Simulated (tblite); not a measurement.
# C2H3FGe (SMILES F[C]1=[CH][GeH2]1) at GFN2-xTB

Aim: the vertical ionisation energy of C2H3FGe at GFN2-xTB, from 2 runs. Input form: a Python script.

The results are computed with tblite 0.8.0.

18 further runs of the same task are left out: 18 set aside as unsound or not needed.

**1. Starting point**

C2H3FGe: 7 atoms, total charge 0, spin state singlet. As SMILES, `F[C]1=[CH][GeH2]1`. The shape comes from GFN2-xTB, which is rough for such elements, and wasn't checked as a minimum.

Bond lengths: F1–C2 1.339 Å, C2–C3 1.335 Å, C2–Ge4 1.904 Å, C3–Ge4 1.923 Å, C3–H5 1.075 Å, Ge4–H6 1.497 Å, Ge4–H7 1.497 Å. Some angles: F1–C2–C3 132.1°, F1–C2–Ge4 157.5°, C3–C2–Ge4 70.4°, C2–C3–Ge4 68.8°, C2–Ge4–C3 40.8°, C2–C3–H5 135.7°, Ge4–C3–H5 155.5°, C2–Ge4–H6 118.5°, C2–Ge4–H7 118.5°, C3–Ge4–H6 121.4°.

**2. Energy and forces at GFN2-xTB**

Contents of input.xyz:

```xyz
7

F     -0.587710    -2.150180     0.568400
C     -0.217370    -0.905950     0.240020
C      0.981090    -0.326030     0.139220
Ge    -0.428870     0.914400    -0.275280
H      2.000150    -0.638170     0.276800
H     -0.933840     1.890480     0.741590
H     -0.813440     1.215450    -1.690760
```

Contents of calc.py:

```python
"""GFN2-xTB energy and gradient"""
import json
import numpy as np
from tblite.interface import Calculator
from tblite.interface import symbols_to_numbers

symbols = list(map(str, np.loadtxt("input.xyz", skiprows=2, usecols=0, dtype=str, ndmin=1)))
numbers = np.array(symbols_to_numbers(symbols))
positions = np.loadtxt("input.xyz", skiprows=2, usecols=(1, 2, 3), ndmin=2) / 0.52917721

tb = Calculator("GFN2-xTB", numbers, positions, charge=0, uhf=0)
tb.set("verbosity", 0)
tb.set("accuracy", 0.1)
tb.add("spin-polarization", 1.0)
wfn = tb.singlepoint()

print(f"Total energy: {wfn.get('energy'):.8f} Eh")
eps = np.atleast_2d(wfn.get("orbital-energies")) * 27.211386
occ = np.atleast_2d(wfn.get("orbital-occupations"))
filled = occ.sum(axis=0) if eps.shape[0] == 1 else occ[0]
homo = np.nonzero(filled > 0.5)[0].max()
print("  MO   occupation   energy/eV")
for i in range(max(0, homo - 4), min(eps.shape[1], homo + 5)):
    print(f"{i + 1:4d} {filled[i]:10.4f} {eps[0, i]:12.4f}")
mu = wfn.get("dipole") * 2.541746
print(f"|mu|: {np.linalg.norm(mu):.4f} D, components " + " ".join(f"{c:.4f}" for c in mu))
q = wfn.get("charges")
g = wfn.get("gradient")
print("atom     charge      dE/dx        dE/dy        dE/dz   (Eh/bohr)")
for i, s in enumerate(symbols):
    print(f"{s:<2}{i + 1:<3} {q[i]:9.4f} {g[i, 0]:12.7f} {g[i, 1]:12.7f} {g[i, 2]:12.7f}")
print(f"gradient norm {np.linalg.norm(g):.6f} Eh/bohr")
out = {k: np.asarray(wfn.get(k)).tolist() for k in ("energy", "gradient", "charges", "dipole", "orbital-energies", "orbital-occupations")}
out.update(symbols=symbols, positions=(positions * 0.529177210903).tolist())
json.dump(out, open("results.json", "w"))
```

Run with:

```sh
$ python calc.py
```

The program printed:

```text
Total energy: -12.34027883 Eh
  MO   occupation   energy/eV
   7     1.0000     -13.9561
   8     1.0000     -12.7265
   9     1.0000     -11.6873
  10     1.0000     -11.1682
  11     1.0000     -10.5940
  12     0.0000      -6.1518
  13     0.0000      -5.6874
  14     0.0000      -4.6846
  15     0.0000      -2.7825
|mu|: 2.4997 D, components 0.1523 2.4060 -0.6605
atom     charge      dE/dx        dE/dy        dE/dz   (Eh/bohr)
F 1     -0.2069    0.0001177    0.0001795   -0.0000022
C 2      0.1018    0.0000107   -0.0002680   -0.0000153
C 3     -0.1058   -0.0002973    0.0001409   -0.0000147
Ge4      0.0768    0.0001512    0.0000372    0.0000408
H 5      0.0577   -0.0000480   -0.0000149   -0.0000055
H 6      0.0382    0.0000453   -0.0000629   -0.0000653
H 7      0.0382    0.0000204   -0.0000117    0.0000621
gradient norm 0.000520 Eh/bohr
```

It took 0.41 s on 1 thread of Intel Xeon at 2.50GHz (Skylake/Cascade Lake), shared host.

**3. The doublet cation, same level**

input.xyz is that of step 2.

Contents of run.py:

```python
import json
import numpy as np
from tblite.interface import Calculator
from tblite.interface import symbols_to_numbers

symbols = list(map(str, np.loadtxt("input.xyz", skiprows=2, usecols=0, dtype=str, ndmin=1)))
numbers = np.array(symbols_to_numbers(symbols))
positions = np.loadtxt("input.xyz", skiprows=2, usecols=(1, 2, 3), ndmin=2) / 0.5291772

tb = Calculator("GFN2-xTB", numbers, positions, charge=1, uhf=1)
tb.set("verbosity", 0)
tb.set("accuracy", 0.1)
tb.add("spin-polarization", 1.0)
wfn = tb.singlepoint()

print(f"Total energy: {wfn.get('energy') * 627.5095:.8f} kcal/mol")
eps = np.atleast_2d(wfn.get("orbital-energies")) * 27.211386
occ = np.atleast_2d(wfn.get("orbital-occupations"))
filled = occ.sum(axis=0) if eps.shape[0] == 1 else occ[0]
homo = np.nonzero(filled > 0.5)[0].max()
print(f"HOMO {eps[0, homo]:.4f} eV")
if homo + 1 < eps.shape[1]:
    print(f"LUMO {eps[0, homo + 1]:.4f} eV, gap {eps[0, homo + 1] - eps[0, homo]:.4f} eV")
mu = wfn.get("dipole") * 2.541746
print(f"Dipole moment: {np.linalg.norm(mu):.4f} D, components " + " ".join(f"{c:.4f}" for c in mu))
q = wfn.get("charges")
g = wfn.get("gradient")
print("atom     charge      dE/dx        dE/dy        dE/dz   (Eh/bohr)")
for i, s in enumerate(symbols):
    print(f"{s:<2}{i + 1:<3} {q[i]:9.4f} {g[i, 0]:12.7f} {g[i, 1]:12.7f} {g[i, 2]:12.7f}")
print(f"gradient norm {np.linalg.norm(g):.6f} Eh/bohr")
out = {k: np.asarray(wfn.get(k)).tolist() for k in ("energy", "gradient", "charges", "dipole", "orbital-energies", "orbital-occupations")}
out.update(symbols=symbols, positions=(positions * 0.529177210903).tolist())
json.dump(out, open("results.json", "w"))
```

Run with:

```sh
$ python run.py
```

The program printed:

```text
Total energy: -7420.64261299 kcal/mol
HOMO -17.7321 eV
LUMO -13.5922 eV, gap 4.1400 eV
Dipole moment: 2.2383 D, components -0.2213 2.1431 -0.6066
atom     charge      dE/dx        dE/dy        dE/dz   (Eh/bohr)
F 1     -0.0305    0.0041230   -0.0397590    0.0113198
C 2      0.2126   -0.0473298    0.0792937   -0.0244843
C 3     -0.0301    0.0301030    0.0227698   -0.0047907
Ge4      0.2549    0.0173820   -0.0589273    0.0172476
H 5      0.2442   -0.0061681   -0.0033838    0.0006437
H 6      0.1744    0.0013147   -0.0020351   -0.0072816
H 7      0.1744    0.0005751    0.0020417    0.0073454
gradient norm 0.128608 Eh/bohr
```

It took 0.37 s on 1 thread of Intel Xeon at 2.50GHz (Skylake/Cascade Lake), shared host.

**4. Outcome**

Level: GFN2-xTB.

| quantity | value |
| --- | --- |
| singlet C2H3FGe: total energy | -12.34028 Eh |
| singlet C2H3FGe: dipole moment | 2.50 D |
| singlet C2H3FGe: HOMO energy | -10.59 eV |
| singlet C2H3FGe: LUMO energy | -6.15 eV |
| singlet C2H3FGe: HOMO–LUMO gap | 4.44 eV |
| singlet C2H3FGe: largest force on an atom | 0.017 eV/Å |
| doublet cation: total energy | -11.82555 Eh |
| doublet cation: HOMO energy (as the program lists it) | -17.73 eV |
| doublet cation: LUMO energy (as the program lists it) | -13.59 eV |
| doublet cation: largest force on an atom | 4.913 eV/Å |
| vertical ionisation energy (to the doublet cation) | 14.007 eV |

**Reading.** Removing an electron at fixed nuclei costs 14.01 eV (1351 kJ/mol). No empirical shift is applied, and without it xTB methods put this difference several eV too high. Mulliken charges (singlet C2H3FGe) run from -0.21 on F1 to +0.10 on C2. Mulliken charges (doublet cation) run from -0.03 on F1 to +0.25 on Ge4.
